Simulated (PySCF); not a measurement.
# C₇H₁₀N+: runs on many settings

Which settings matter for C₇H₁₀N+ (`Cc1ccc[n+](C)c1`)?

Programs: PySCF 2.14.0, with density-fitted response routines of our own. Each step states its level of theory. These are calculated values for one molecule in the gas phase, unless marked as measured. Atoms are numbered from 0 throughout.

### Step 1. Starting geometry

18 atoms, charge 1, multiplicity 1; geometry from: GFN2-xTB.

Bonds of the start (Å): C0–C1 1.49, C1–C2 1.40, C2–C3 1.38, C3–C4 1.38, C4–N5 1.33, N5–C6 1.45, N5–C7 1.34, C7–C1 1.39, C0–H8 1.09, C0–H9 1.09, C0–H10 1.09, C2–H11 1.08, C3–H12 1.08, C4–H13 1.08, C6–H14 1.09, C6–H15 1.09, C6–H16 1.09, C7–H17 1.08.

### Step 2. Nuclear shieldings: PBE0/pcSseg-1

What the job is given:

```
{"job": {"kind": "nmr", "xc": "PBE0", "basis": "pcSseg-1"}, "charge": 1, "multiplicity": 1}
C      2.525193    -0.672590    -0.274957
C      1.199092    -0.016658    -0.131270
C      1.070619     1.373878    -0.055089
C     -0.184151     1.938770     0.095311
C     -1.295559     1.120583     0.167870
N     -1.168584    -0.206174     0.094924
C     -2.331256    -1.062103     0.183585
C      0.036873    -0.769299    -0.050222
H      2.441590    -1.637915    -0.766346
H      3.211630    -0.042395    -0.833997
H      2.960604    -0.835768     0.711644
H      1.948230     1.999162    -0.115909
H     -0.307216     3.007995     0.154039
H     -2.289528     1.524940     0.282674
H     -2.319705    -1.612060     1.126256
H     -2.332507    -1.782123    -0.634572
H     -3.244392    -0.473456     0.135736
H      0.070308    -1.848468    -0.101334
```

With the program's defaults for keys left out, this is: GIAO PBE0/pcSseg-1 NMR shielding, non-relativistic, gas phase.

Launch:

```
$ OMP_NUM_THREADS=1 python probes_run.py task.json out
```

The driver reads the jobs from task.json and runs them one after another.

Log:

```text
coarse grid: 14864 points
cycle   1  E = -326.7614286629  dE =  1.618e+00  |g| = 4.210e-01  |ddm| = 3.889e+00
cycle   2  E = -326.6812296901  dE =  8.020e-02  |g| = 7.250e-01  |ddm| = 1.016e+00
cycle   3  E = -326.8061773101  dE = -1.249e-01  |g| = 8.178e-02  |ddm| = 6.120e-01
cycle   4  E = -326.8074611487  dE = -1.284e-03  |g| = 4.019e-02  |ddm| = 1.027e-01
cycle   5  E = -326.8078637727  dE = -4.026e-04  |g| = 7.128e-03  |ddm| = 3.959e-02
cycle   6  E = -326.8078747024  dE = -1.093e-05  |g| = 2.431e-03  |ddm| = 7.734e-03
cycle   7  E = -326.8078760365  dE = -1.334e-06  |g| = 4.270e-04  |ddm| = 2.024e-03
final grid: 143168 points
cycle   8  E = -326.8530658007  dE = -4.507e-05  |g| = 7.800e-03  |ddm| = 4.001e-02
cycle   9  E = -326.8530659545  dE = -1.538e-07  |g| = 7.965e-03  |ddm| = 1.447e-02
cycle  10  E = -326.8530815976  dE = -1.564e-05  |g| = 1.137e-03  |ddm| = 7.221e-03
cycle  11  E = -326.8530818642  dE = -2.666e-07  |g| = 2.650e-04  |ddm| = 8.801e-04
cycle  12  E = -326.8530818759  dE = -1.170e-08  |g| = 1.170e-04  |ddm| = 2.560e-04
cycle  13  E = -326.8530818794  dE = -3.488e-09  |g| = 2.808e-05  |ddm| = 1.310e-04
cycle  14  E = -326.8530818796  dE = -2.024e-10  |g| = 7.317e-06  |ddm| = 3.276e-05
converged SCF energy = -326.8530818796

GIAO shielding tensors (ppm)
atom      isotropic    diamagn.    paramagn.     s11        s22        s33       span
  0 C      165.443     243.230     -77.787    151.490    156.071    188.769     37.279
  1 C       33.642     265.552    -231.910    -64.405    -10.926    176.257    240.662
  2 C       30.016     251.573    -221.558    -82.264     -2.411    174.721    256.985
  3 C       49.836     257.780    -207.944    -59.631     30.149    178.990    238.621
  4 C       39.919     254.725    -214.805    -52.026     28.365    143.418    195.445
  5 N       42.121     335.362    -293.242   -112.262     14.676    223.948    336.210
  6 C      139.218     244.501    -105.283    104.011    125.123    188.519     84.508
  7 C       38.100     256.714    -218.614    -52.168     30.708    135.759    187.927
  8 H       28.871      28.028       0.842     23.549     28.271     34.792     11.243
  9 H       28.656      27.243       1.413     23.567     27.572     34.828     11.261
 10 H       28.507      26.620       1.887     25.248     25.390     34.883      9.636
 11 H       22.848      31.663      -8.814     19.679     21.420     27.447      7.767
 12 H       23.332      29.399      -6.067     20.012     23.783     26.202      6.189
 13 H       23.308      30.717      -7.410     18.754     23.658     27.511      8.757
 14 H       26.964      27.436      -0.472     22.745     25.009     33.138     10.393
 15 H       27.067      27.745      -0.678     22.267     26.006     32.929     10.662
 16 H       27.473      27.441       0.032     22.570     26.835     33.013     10.443
 17 H       23.236      34.355     -11.119     18.137     22.243     29.329     11.192
```

It took 20 s on 1 thread of Intel Xeon 6975P-C, shared host; peak memory 0.91 GiB.

Shifts follow as δ = σ(reference) − σ, with reference shieldings (ppm) from runs at the same level and on the same kind of geometry: 1H TMS 31.72, 13C TMS 186.9, 15N NH3 267.7. The references are single molecules in the gas phase, so shifts against H2O, NH3, PH3, H3PO4 or CFCl3 are not on the usual liquid scales and can be off by tens of ppm. Atoms listed in one row are averaged.

| atoms | environment | σ (ppm) | δ (ppm) |
| --- | --- | --- | --- |
| C2 | aromatic CH | 30.0 | 156.9 |
| C1 | substituted aromatic carbon | 33.6 | 153.3 |
| C7 | aromatic CH next to a ring nitrogen | 38.1 | 148.8 |
| C4 | aromatic CH next to a ring nitrogen | 39.9 | 147.0 |
| C3 | aromatic CH | 49.8 | 137.1 |
| C6 | methyl carbon bonded to N | 139.2 | 47.7 |
| C0 | methyl carbon on an aromatic ring | 165.4 | 21.5 |
| H11 | hydrogen on an aromatic CH | 22.85 | 8.87 |
| H17 | hydrogen on an aromatic CH next to a ring nitrogen | 23.24 | 8.48 |
| H13 | hydrogen on an aromatic CH next to a ring nitrogen | 23.31 | 8.41 |
| H12 | hydrogen on an aromatic CH | 23.33 | 8.38 |
| H14, H15, H16 | hydrogen on a methyl carbon bonded to N | 27.17 | 4.55 |
| H8, H9, H10 | hydrogen on a methyl carbon on an aromatic ring | 28.68 | 3.04 |
| N5 | cationic ring nitrogen | 42.1 | 225.6 |

Charges from the same density, by scheme (e):

```
atoms  Mulliken    IAO  Hirshfeld  ESP fit
   C0     -0.10  -0.44      -0.10    -0.58
   C1     -0.48   0.05       0.05     0.26
   C2      0.14  -0.08       0.02    -0.12
   C3     -0.15  -0.13       0.00    -0.15
   C4      0.28  -0.01       0.07    -0.10
   N5     -0.60   0.03       0.07     0.31
   C6     -0.07  -0.32      -0.02    -0.45
   C7      0.37  -0.02       0.07    -0.19
```

Mayer bond orders: C0–C1 1.07, C1–C2 1.35, C2–C3 1.43, C3–C4 1.44, C4–N5 1.22, N5–C6 0.89, N5–C7 1.18, C7–C1 1.40.

Ring of atoms C1, C2, C3, C4, N5, C7: NICS(0) -8.1, NICS(1) -10.6, NICS(1)zz -26.3 ppm (means of both faces).

### Step 3. Excited states and response: PBE0/def2-SVPD

Same as in step 2 but for these lines:

```diff
@@ -1,2 +1,2 @@
-{"job": {"kind": "nmr", "xc": "PBE0", "basis": "pcSseg-1"}, "charge": 1, "multiplicity": 1}
+{"job": {"kind": "uv", "xc": "PBE0", "basis": "def2-SVPD", "nstates": 6, "ntriplets": 2}, "charge": 1, "multiplicity": 1}
 C      2.525193    -0.672590    -0.274957
```

Level: TDDFT PBE0/def2-SVPD, vertical, gas phase, core orbitals frozen in the response.

Log:

```text
coarse grid: 14864 points
cycle   1  E = -326.5885304433  dE =  1.538e+00  |g| = 4.124e-01  |ddm| = 1.802e+01
cycle   2  E = -326.5065401048  dE =  8.199e-02  |g| = 7.171e-01  |ddm| = 3.459e+00
cycle   3  E = -326.6326296884  dE = -1.261e-01  |g| = 7.922e-02  |ddm| = 1.762e+00
cycle   4  E = -326.6338577677  dE = -1.228e-03  |g| = 4.010e-02  |ddm| = 3.012e-01
cycle   5  E = -326.6342662403  dE = -4.085e-04  |g| = 7.178e-03  |ddm| = 1.404e-01
cycle   6  E = -326.6342779165  dE = -1.168e-05  |g| = 2.172e-03  |ddm| = 3.461e-02
cycle   7  E = -326.6342790164  dE = -1.100e-06  |g| = 4.027e-04  |ddm| = 7.382e-03
final grid: 143168 points
cycle   8  E = -326.6786910061  dE = -4.794e-05  |g| = 7.450e-03  |ddm| = 2.581e-01
cycle   9  E = -326.6786908146  dE =  1.915e-07  |g| = 7.697e-03  |ddm| = 7.712e-02
cycle  10  E = -326.6787057684  dE = -1.495e-05  |g| = 1.129e-03  |ddm| = 3.499e-02
cycle  11  E = -326.6787060357  dE = -2.673e-07  |g| = 2.615e-04  |ddm| = 3.470e-03
cycle  12  E = -326.6787060472  dE = -1.152e-08  |g| = 1.199e-04  |ddm| = 1.011e-03
cycle  13  E = -326.6787060509  dE = -3.728e-09  |g| = 2.996e-05  |ddm| = 4.130e-04
cycle  14  E = -326.6787060512  dE = -2.408e-10  |g| = 7.051e-06  |ddm| = 1.683e-04
converged SCF energy = -326.6787060512

Static polarisability (au): isotropic 81.498, principal 51.203 90.209 103.082

Singlet excitations
state   eV       nm        f      main configurations
  1   5.2333    236.9   0.07841   H->L 0.87, H-1->L+1 0.11
  2   5.9929    206.9   0.01156   H-1->L 0.59, H->L+1 0.39
  3   6.8978    179.7   0.00139   H-2->L 0.91
  4   6.9182    179.2   0.64075   H->L+1 0.56, H-1->L 0.38
  5   7.1591    173.2   0.00821   H-3->L 0.93
  6   7.2227    171.7   0.25877   H-1->L+1 0.78, H->L 0.09

Triplet excitations (Tamm-Dancoff, eV): 3.8287 4.2138
```

Run time: 31 s. Hardware: 1 thread of Intel Xeon 6975P-C, shared host; peak memory 0.97 GiB.

Frontier orbitals and where they lie:

```
orbital      eV                      atoms
 HOMO−3  -15.28  C0 22 %, C1 18 %, C2 12 %
 HOMO−2  -14.88  C0 29 %, H8 14 %, C1 13 %
 HOMO−1  -13.38  C2 26 %, C3 24 %, N5 15 %
   HOMO  -12.56  C7 20 %, C1 20 %, C4 18 %
   LUMO   -6.51  C2 23 %, N5 20 %, C7 15 %
 LUMO+1   -5.52  C1 21 %, C3 20 %, C4 17 %
 LUMO+2   -3.27  C6 19 %, C4 13 %, C7 12 %
```

With each of the 6 states as a Gaussian band of 0.4 eV half-width at 1/e, the curve within the window shown has maxima at 237 nm (ε 3,200), 178 nm (ε 33,000) L/(mol cm). Beyond the last state computed it falls off for lack of states. The curve at chosen wavelengths:

nm, ε (L/mol/cm) and a bar:
```
      165       8764 ########
      169      18169 ################
      173      27904 #########################
      177      32837 ##############################
      181      30135 ############################
      185      21882 ####################
      189      12811 ###########
      194       5091 ####
      198       2181 ##
      202       1043 #
      206        706 
      210        676 
      214        811 
      218       1119 #
      222       1606 #
      226       2196 ##
      230       2746 ##
      234       3105 ###
      238       3178 ###
      243       2873 ##
      247       2412 ##
      251       1877 #
      255       1364 #
      259        932 #
      263        602 
      267        370
```

Ground-state properties from the same run:

```csv
property,computed
polarisability (Å³),12.08
HOMO–LUMO gap (eV),6.05
−ε(HOMO) (eV),12.56
```

### Step 4. Shielding tensors: wB97X/pcSseg-1

Same as in step 3 but for these lines:

```diff
@@ -1,2 +1,2 @@
-{"job": {"kind": "uv", "xc": "PBE0", "basis": "def2-SVPD", "nstates": 6, "ntriplets": 2}, "charge": 1, "multiplicity": 1}
+{"job": {"kind": "nmr", "xc": "wB97X", "basis": "pcSseg-1", "pop": true, "scf": {"guess": "huckel"}}, "charge": 1, "multiplicity": 1}
 C      2.525193    -0.672590    -0.274957
```

Level: GIAO wB97X/pcSseg-1 NMR shielding, non-relativistic, gas phase.

Log:

```text
final grid: 143168 points
cycle   1  E = -326.3800735961  dE = -3.095e+00  |g| = 1.788e+00  |ddm| = 4.371e+00
cycle   2  E = -326.8831273018  dE = -5.031e-01  |g| = 1.036e+00  |ddm| = 2.393e+00
cycle   3  E = -327.1538292307  dE = -2.707e-01  |g| = 1.029e-01  |ddm| = 1.002e+00
cycle   4  E = -327.1557994875  dE = -1.970e-03  |g| = 5.906e-02  |ddm| = 1.630e-01
cycle   5  E = -327.1566839834  dE = -8.845e-04  |g| = 8.652e-03  |ddm| = 5.831e-02
cycle   6  E = -327.1567023818  dE = -1.840e-05  |g| = 3.965e-03  |ddm| = 1.290e-02
cycle   7  E = -327.1567066268  dE = -4.245e-06  |g| = 9.156e-04  |ddm| = 4.690e-03
cycle   8  E = -327.1567069264  dE = -2.996e-07  |g| = 4.200e-04  |ddm| = 1.419e-03
cycle   9  E = -327.1567070004  dE = -7.402e-08  |g| = 1.439e-04  |ddm| = 6.069e-04
cycle  10  E = -327.1567070137  dE = -1.334e-08  |g| = 5.462e-05  |ddm| = 2.618e-04
cycle  11  E = -327.1567070157  dE = -1.984e-09  |g| = 2.228e-05  |ddm| = 9.508e-05
cycle  12  E = -327.1567070163  dE = -5.724e-10  |g| = 8.110e-06  |ddm| = 6.197e-05
converged SCF energy = -327.1567070163

GIAO shielding tensors (ppm)
atom      isotropic    diamagn.    paramagn.     s11        s22        s33       span
  0 C      169.185     242.588     -73.403    154.459    161.321    191.776     37.317
  1 C       36.321     265.237    -228.915    -65.477     -4.878    179.319    244.796
  2 C       29.211     253.397    -224.187    -86.854     -2.152    176.638    263.492
  3 C       52.034     258.388    -206.354    -59.692     33.987    181.807    241.499
  4 C       39.602     255.513    -215.911    -55.808     28.994    145.619    201.427
  5 N       45.530     334.920    -289.390   -112.595     20.776    228.410    341.004
  6 C      142.030     244.214    -102.184    106.614    128.669    190.805     84.191
  7 C       38.223     257.758    -219.535    -55.616     32.415    137.869    193.485
  8 H       29.004      28.080       0.924     23.559     28.383     35.071     11.512
  9 H       28.796      27.275       1.520     23.596     27.675     35.116     11.520
 10 H       28.645      26.737       1.908     25.361     25.490     35.083      9.722
 11 H       22.828      31.555      -8.727     19.689     21.358     27.436      7.747
 12 H       23.444      29.309      -5.865     20.101     23.987     26.244      6.143
 13 H       23.325      30.844      -7.520     18.791     23.656     27.528      8.737
 14 H       27.095      27.638      -0.543     22.834     25.145     33.307     10.473
 15 H       27.186      27.921      -0.735     22.315     26.149     33.093     10.778
 16 H       27.558      27.546       0.012     22.558     26.955     33.160     10.602
 17 H       23.240      34.503     -11.263     18.141     22.231     29.347     11.206
```

It took 28 s on 1 thread of Intel Xeon 6975P-C, shared host; peak memory 0.97 GiB.

This run: δ C2 160.4, C1 153.3, C7 151.4, C4 150.0, H11 8.98, H17 8.57 ppm.

### Step 5. Shielding tensors: HF/pcSseg-0

Same as in step 4 but for these lines:

```diff
@@ -1,2 +1,2 @@
-{"job": {"kind": "nmr", "xc": "wB97X", "basis": "pcSseg-1", "pop": true, "scf": {"guess": "huckel"}}, "charge": 1, "multiplicity": 1}
+{"job": {"kind": "nmr", "xc": "HF", "basis": "pcSseg-0", "pop": false}, "charge": 1, "multiplicity": 1}
 C      2.525193    -0.672590    -0.274957
```

With the program's defaults for keys left out, this is: GIAO HF/pcSseg-0 NMR shielding, non-relativistic, gas phase.

Log:

```text
final grid: 143168 points
cycle   1  E = -324.1745843949  dE =  2.760e+00  |g| = 6.510e-01  |ddm| = 4.235e+00
cycle   2  E = -324.2972409498  dE = -1.227e-01  |g| = 3.307e-01  |ddm| = 1.568e+00
cycle   3  E = -324.3211260711  dE = -2.389e-02  |g| = 8.709e-02  |ddm| = 4.127e-01
cycle   4  E = -324.3233874165  dE = -2.261e-03  |g| = 2.724e-02  |ddm| = 1.677e-01
cycle   5  E = -324.3236061064  dE = -2.187e-04  |g| = 3.825e-03  |ddm| = 5.188e-02
cycle   6  E = -324.3236166385  dE = -1.053e-05  |g| = 1.979e-03  |ddm| = 9.082e-03
cycle   7  E = -324.3236194898  dE = -2.851e-06  |g| = 9.876e-04  |ddm| = 4.446e-03
cycle   8  E = -324.3236207192  dE = -1.229e-06  |g| = 2.924e-04  |ddm| = 3.828e-03
cycle   9  E = -324.3236208171  dE = -9.789e-08  |g| = 1.099e-04  |ddm| = 1.045e-03
cycle  10  E = -324.3236208254  dE = -8.322e-09  |g| = 3.354e-05  |ddm| = 2.895e-04
cycle  11  E = -324.3236208261  dE = -7.150e-10  |g| = 9.907e-06  |ddm| = 1.028e-04
converged SCF energy = -324.3236208261

GIAO shielding tensors (ppm)
atom      isotropic    diamagn.    paramagn.     s11        s22        s33       span
  0 C      181.307     233.788     -52.481    166.363    173.773    203.786     37.423
  1 C       47.134     276.362    -229.228    -69.565      5.769    205.198    274.762
  2 C       26.041     261.343    -235.302   -106.175    -12.203    196.501    302.677
  3 C       58.329     264.039    -205.710    -64.257     37.048    202.196    266.453
  4 C       34.483     255.672    -221.189    -78.640     20.179    161.910    240.549
  5 N       59.063     349.533    -290.469   -122.106     28.939    270.357    392.463
  6 C      153.900     239.015     -85.115    118.371    139.921    203.408     85.037
  7 C       33.737     255.650    -221.912    -76.967     25.688    152.491    229.458
  8 H       30.743      26.583       4.160     24.673     30.150     37.404     12.731
  9 H       30.486      27.529       2.957     24.619     29.506     37.333     12.714
 10 H       30.310      26.168       4.142     26.111     27.186     37.633     11.522
 11 H       24.451      30.483      -6.032     21.765     23.328     28.259      6.494
 12 H       25.317      29.019      -3.702     22.114     26.715     27.120      5.006
 13 H       24.932      30.824      -5.892     21.336     25.202     28.258      6.923
 14 H       28.731      27.492       1.239     23.840     26.345     36.008     12.168
 15 H       28.801      27.702       1.099     23.279     27.374     35.751     12.471
 16 H       29.132      28.870       0.263     23.416     28.226     35.754     12.338
 17 H       24.859      32.575      -7.716     20.446     24.248     29.884      9.438
```

Wall time 2.6 s (1 thread of Intel Xeon 6975P-C, shared host); peak memory 0.52 GiB.

Key values: δ C2 176.4, C7 168.7, C4 168.0, C1 155.3, H11 9.52, H17 9.12 ppm.

(Part 1 of 2 ends here.)
